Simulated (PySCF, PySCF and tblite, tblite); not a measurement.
# PhCHFCH2CH3 (C₉H₁₁F): conformers and averaged spectra, part 3 of 3

PySCF and tblite. Atoms count from 0. Earlier steps stand in the parts before.

## 12. Shieldings, conformer 3: X3LYP/cc-pVDZ

The job: settings as JSON, then the geometry in Å.

```
{"job": {"xc": "X3LYP", "basis": "cc-pVDZ", "kind": "nmr", "pop": false}, "charge": 0, "multiplicity": 1}
C     -2.178946    -0.724093     0.828608
C     -2.039124    -0.501074    -0.672254
C     -1.089558     0.657461    -1.002324
F     -1.643344     1.832839    -0.526698
C      0.285649     0.449526    -0.424466
C      1.160282    -0.429698    -1.051475
C      2.414690    -0.663891    -0.519304
C      2.809250    -0.017366     0.640568
C      1.943791     0.863567     1.264624
C      0.685071     1.094547     0.737276
H     -2.523518     0.187221     1.311091
H     -2.901008    -1.513046     1.023656
H     -1.224913    -1.009535     1.266189
H     -1.655422    -1.401609    -1.153953
H     -3.016734    -0.270152    -1.100473
H     -1.025895     0.785495    -2.092624
H      0.855920    -0.929800    -1.960201
H      3.087664    -1.349934    -1.012347
H      3.790444    -0.198738     1.053729
H      2.246899     1.372324     2.167740
H      0.009883     1.782900     1.222165
```

The log of the run:

```text
coarse grid: 17680 points
cycle   1  E = -449.1244585363  dE =  1.508e+00  |g| = 6.332e-01  |ddm| = 9.117e+00
cycle   2  E = -449.0757816056  dE =  4.868e-02  |g| = 8.387e-01  |ddm| = 2.555e+00
cycle   3  E = -449.2123081954  dE = -1.365e-01  |g| = 9.801e-02  |ddm| = 1.303e+00
cycle   4  E = -449.2139649713  dE = -1.657e-03  |g| = 4.779e-02  |ddm| = 2.210e-01
cycle   5  E = -449.2145055583  dE = -5.406e-04  |g| = 1.415e-02  |ddm| = 8.622e-02
cycle   6  E = -449.2145545982  dE = -4.904e-05  |g| = 5.072e-03  |ddm| = 2.888e-02
cycle   7  E = -449.2145612611  dE = -6.663e-06  |g| = 6.918e-04  |ddm| = 8.087e-03
final grid: 171568 points
cycle   8  E = -449.2393262498  dE = -3.954e-05  |g| = 7.521e-03  |ddm| = 7.601e-02
cycle   9  E = -449.2393189032  dE =  7.347e-06  |g| = 9.650e-03  |ddm| = 3.008e-02
cycle  10  E = -449.2393405201  dE = -2.162e-05  |g| = 1.068e-03  |ddm| = 1.616e-02
cycle  11  E = -449.2393407254  dE = -2.053e-07  |g| = 2.507e-04  |ddm| = 1.922e-03
cycle  12  E = -449.2393407367  dE = -1.124e-08  |g| = 1.103e-04  |ddm| = 4.767e-04
cycle  13  E = -449.2393407399  dE = -3.194e-09  |g| = 3.299e-05  |ddm| = 2.156e-04
cycle  14  E = -449.2393407401  dE = -2.905e-10  |g| = 8.243e-06  |ddm| = 5.911e-05
converged SCF energy = -449.2393407401

GIAO shielding tensors (ppm)
atom      isotropic    diamagn.    paramagn.     s11        s22        s33       span
  0 C      187.159     246.833     -59.674    180.944    188.729    191.806     10.862
  1 C      159.706     248.339     -88.633    143.816    160.349    174.953     31.138
  2 C      100.957     248.210    -147.253     71.179     84.330    147.362     76.183
  3 F      403.439     474.693     -71.254    357.627    414.651    438.039     80.412
  4 C       53.741     257.030    -203.289    -33.671     23.293    171.600    205.271
  5 C       72.762     259.046    -186.284    -25.275     62.593    180.967    206.242
  6 C       68.717     253.683    -184.967    -33.569     56.185    183.533    217.102
  7 C       69.988     252.966    -182.978    -30.567     56.632    183.900    214.467
  8 C       68.445     254.427    -185.982    -34.187     55.720    183.802    217.989
  9 C       70.655     258.135    -187.480    -31.961     53.619    190.306    222.267
 10 H       30.693      31.733      -1.040     26.462     29.641     35.976      9.514
 11 H       31.151      28.471       2.680     26.521     28.349     38.583     12.063
 12 H       31.327      34.789      -3.462     25.815     32.906     35.261      9.446
 13 H       30.308      33.493      -3.185     26.167     29.170     35.586      9.419
 14 H       29.610      28.469       1.141     25.915     27.818     35.097      9.182
 15 H       25.860      31.122      -5.262     22.322     26.002     29.256      6.935
 16 H       24.778      35.211     -10.432     21.221     23.065     30.049      8.828
 17 H       24.463      29.644      -5.181     21.225     24.499     27.665      6.440
 18 H       24.511      28.039      -3.527     21.356     24.756     27.422      6.066
 19 H       24.390      30.110      -5.720     21.125     24.248     27.797      6.672
 20 H       24.176      35.694     -11.518     20.343     22.094     30.092      9.748
```

It took 56 s on 1 thread of Arm Neoverse N1, shared host; peak memory 1 GiB.

Key values: HOMO -6.83 eV, LUMO -0.16 eV; dipole 1.49 D.

## 13. Single-point energy, conformer 3: HF/6-31+G*

Changed since step 12:

```diff
@@ -1,2 +1,2 @@
-{"job": {"xc": "X3LYP", "basis": "cc-pVDZ", "kind": "nmr", "pop": false}, "charge": 0, "multiplicity": 1}
+{"job": {"xc": "HF", "basis": "6-31+G*", "kind": "sp"}, "charge": 0, "multiplicity": 1}
 C     -2.178946    -0.724093     0.828608
```

The log of the run:

```text
final grid: 171568 points
cycle   1  E = -446.5346244319  dE =  2.763e+00  |g| = 6.633e-01  |ddm| = 1.362e+01
cycle   2  E = -446.6495864929  dE = -1.150e-01  |g| = 3.228e-01  |ddm| = 4.854e+00
cycle   3  E = -446.6693139248  dE = -1.973e-02  |g| = 9.923e-02  |ddm| = 1.636e+00
cycle   4  E = -446.6718866353  dE = -2.573e-03  |g| = 1.775e-02  |ddm| = 9.936e-01
cycle   5  E = -446.6719750147  dE = -8.838e-05  |g| = 4.826e-03  |ddm| = 1.262e-01
cycle   6  E = -446.6719833561  dE = -8.341e-06  |g| = 1.642e-03  |ddm| = 3.727e-02
cycle   7  E = -446.6719845235  dE = -1.167e-06  |g| = 4.821e-04  |ddm| = 1.781e-02
cycle   8  E = -446.6719846301  dE = -1.066e-07  |g| = 1.279e-04  |ddm| = 5.259e-03
cycle   9  E = -446.6719846400  dE = -9.943e-09  |g| = 3.297e-05  |ddm| = 1.849e-03
cycle  10  E = -446.6719846405  dE = -4.728e-10  |g| = 1.435e-05  |ddm| = 2.930e-04
converged SCF energy = -446.6719846405
```

It took 8.4 s on 1 thread of Arm Neoverse N1, shared host; peak memory 0.69 GiB.

Key values: HOMO -9.11 eV, LUMO 1.81 eV; dipole 1.92 D.

## 14. Averages: properties at X3LYP/cc-pVDZ

The job: settings as JSON, then the geometry in Å.

```
{"job": {"study": "conf", "smiles": "CC[C@@H](F)c1ccccc1", "search": {"seed": 9404, "n_embed": 90, "ff_keep": 18, "window": 1.0, "nmax": 10, "temps": [150, 220, 298.15, 320, 400], "t_ref": 298.15, "order": 0.001, "w0": 50.0}, "level": {"nmr": {"xc": "X3LYP", "basis": "cc-pVDZ"}, "sp": {"xc": "HF", "basis": "6-31+G*"}, "change": "X3LYP/cc-pVDZ; energies HF/6-31+G*", "top": 4}, "kind": "conf"}, "charge": 0, "multiplicity": 1}
C     -2.128405     0.444995     1.299281
C     -2.169866    -0.086638    -0.126104
C     -1.061477    -1.110854    -0.388809
F     -1.285350    -1.675544    -1.636209
C      0.306212    -0.483954    -0.350204
C      0.779564     0.222642    -1.448061
C      2.022761     0.827576    -1.404687
C      2.797141     0.742689    -0.260205
C      2.328754     0.041224     0.837831
C      1.090995    -0.575387     0.791626
H     -2.933228     1.159023     1.453792
H     -2.247029    -0.365516     2.015392
H     -1.182053     0.943953     1.495812
H     -3.129718    -0.571039    -0.317906
H     -2.057373     0.735286    -0.836233
H     -1.129832    -1.940360     0.327437
H      0.174737     0.282527    -2.340724
H      2.386796     1.368672    -2.265570
H      3.765896     1.218826    -0.224635
H      2.931155    -0.030546     1.731488
H      0.731401    -1.130634     1.646217
```

The log of the run:

```text
conformer  sym    E(xTB)   E(DFT)   G(298.15 K)  weight  dipole/D
    1     C1      0.000    0.000    0.000   0.3630    2.124
    2     C1      0.362    0.215    0.038   0.3402    1.920
    3     C1      0.401    0.062    0.119   0.2968    1.920

mean shielding (ppm) by class
class atoms           150 K      220 K   298.15 K      320 K      400 K
  0 C  0            183.836    183.768     183.73    183.723    183.705
  1 C  1            157.168    157.103    157.067     157.06    157.044
  2 C  2             98.147     98.157     98.158     98.159     98.159
  3 F  3            392.057    392.585    392.843    392.887    392.997
  4 C  4             52.272     52.228     52.203     52.199     52.188
  5 C  5,9           71.464     71.508      71.53     71.534     71.544
  6 C  6,8           68.483     68.482     68.481     68.481      68.48
  7 C  7             69.616     69.632     69.639      69.64     69.644
  8 H  10,11,12      30.917     30.906       30.9     30.899     30.897
  9 H  13            29.955     29.967     29.972     29.973     29.975
 10 H  14            30.073     30.073     30.073     30.073     30.074
 11 H  15            26.323      26.32     26.319     26.319     26.318
 12 H  16,20         24.458     24.459      24.46      24.46      24.46
 13 H  17,19         24.433     24.434     24.434     24.434     24.434
 14 H  18            24.502     24.503     24.504     24.504     24.505
```

Run time: 3.2 min. Hardware: 1 thread of Arm Neoverse N1, shared host. This counts the runs that the step sums up.

Against the first level, at 298 K (shifts, ppm; largest changes first):

```tsv
atoms	PBE0/pcSseg-1	X3LYP/cc-pVDZ	change
F3	-218.6	-199.8	+18.8
C7	133.0	126.0	-6.9
C6, C8	133.8	127.2	-6.5
C5, C9	130.5	124.2	-6.3
C4	148.2	143.5	-4.8
C2	99.1	97.5	-1.6
C1	37.1	38.6	+1.5
C0	10.7	12.0	+1.2
H17, H19	7.70	7.38	-0.31
H18	7.60	7.31	-0.29
```

Weights: from PBE0/pcSseg-1 energies 1: 25 %, 2: 34 %, 3: 40 %; from HF/6-31+G* energies 1: 36 %, 2: 34 %, 3: 30 % (with a dispersion term where the level has one and the same thermal terms, so they don't follow from the SCF energies alone). Times: 3.5 min and 3.2 min.

## 15. Results

What follows sums up all 3 parts.

| quantity | value |
| --- | --- |
| conformers | 3; the first in weight is no. 3 (C1), 40 % at 298 K |
| root-mean-square dipole | 1.73 D |
| averaged 13C shifts (PBE0/pcSseg-1) | 148.2, 133.8, 133.0, 130.5, 99.1, 37.1, 10.7 ppm |
| averaged 1H shifts (PBE0/pcSseg-1) | 7.70, 7.61, 7.60, 5.68, 1.80, 1.77, 0.94 ppm |
| averaged 19F shifts (PBE0/pcSseg-1) | -218.6 ppm |

What this shows: Conformer 3 leads with 40 % at 298 K, and its share goes from 52 % at 150 K to 38 % at 400 K. xTB puts no. 1 lowest, DFT no. 3. Among conformers over 5 %, H15 differs by 0.76 ppm, while the average moves by 0.11 ppm from 150 to 400 K. Going from PBE0/pcSseg-1 to X3LYP/cc-pVDZ moves F3 most, by 18.8 ppm; the energies behind the two averages rank different conformers first.
